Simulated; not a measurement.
BSn (charge +1), vertical energies of changing the electron count

Run with the Python package of the program (0.2.0).

`ip_bsn.py`:
```python
'''Vertical ionisation energy and electron affinity of BSn(+).'''

import dft as az


def total_energy(molecule, charge=0, unpaired=0):
    calc = (
        molecule.calculation()
        .basis(gaussian='def2-SVPD')
        .functional('CAM-B3LYP')
    )
    if charge:
        calc = calc.charge(charge)
    if unpaired:
        calc = calc.spin('collinear', total=unpaired)
    return calc.run(threads=1).report['free_energy_ev']

geometry_ang = [
    ('Sn', (0.0, 0.0, 0.0)),
    ('B', (0.0, 0.0, 2.265)),
]
molecule = az.Crystal.molecule()
for symbol, xyz in geometry_ang:
    molecule = molecule.atom(symbol, xyz)

# total-energy differences at one geometry
parent = total_energy(molecule, 1, 2)
cation = total_energy(molecule, 2, 1)
print(f'E(N)   = {parent:.5f} eV')
print(f'E(N-1) = {cation:.5f} eV  (1 unpaired)')
print(f'vertical ionisation energy {cation - parent:.3f} eV')
anion = total_energy(molecule, 0, 1)
print(f'E(N+1) = {anion:.5f} eV  (1 unpaired)')
print(f'vertical electron affinity {parent - anion:.3f} eV' + ('' if anion < parent else ' (unbound in this basis)'))
print(f'fundamental gap IP - EA = {cation + anion - 2 * parent:.3f} eV')
```

```console
$ python ip_bsn.py
E(N)   = -6493.75384 eV
E(N-1) = -6479.38814 eV  (1 unpaired)
vertical ionisation energy 14.366 eV
E(N+1) = -6501.38762 eV  (1 unpaired)
vertical electron affinity 7.634 eV
fundamental gap IP - EA = 6.732 eV
```

At this unrelaxed geometry removing an electron costs 14.37 eV and adding one releases 7.63 eV.

Total energies depend on the basis set; only differences at equal settings carry meaning. The geometry is a force-field or estimated start, not a minimum of this method, and the basis set is short of its limit. All parts are taken at fixed geometry, without zero-point energy. At an unrelaxed start these energies can be a whole eV from those at the minimum, and a small affinity can change sign. def2 sets replace the cores of elements past krypton by effective core potentials. The species is open-shell (spin multiplicity 3). The expectation value of S² is noticeably off S(S+1) in at least one run, so that state is spin-contaminated. Only the spin states typed were run; another state of an ion can lie lower, by up to an eV or two. The spin state was assumed, and another may lie lower. Run time: 22 s on 1 thread of Arm Neoverse V1 (shared host), peak memory 0.2 GiB.
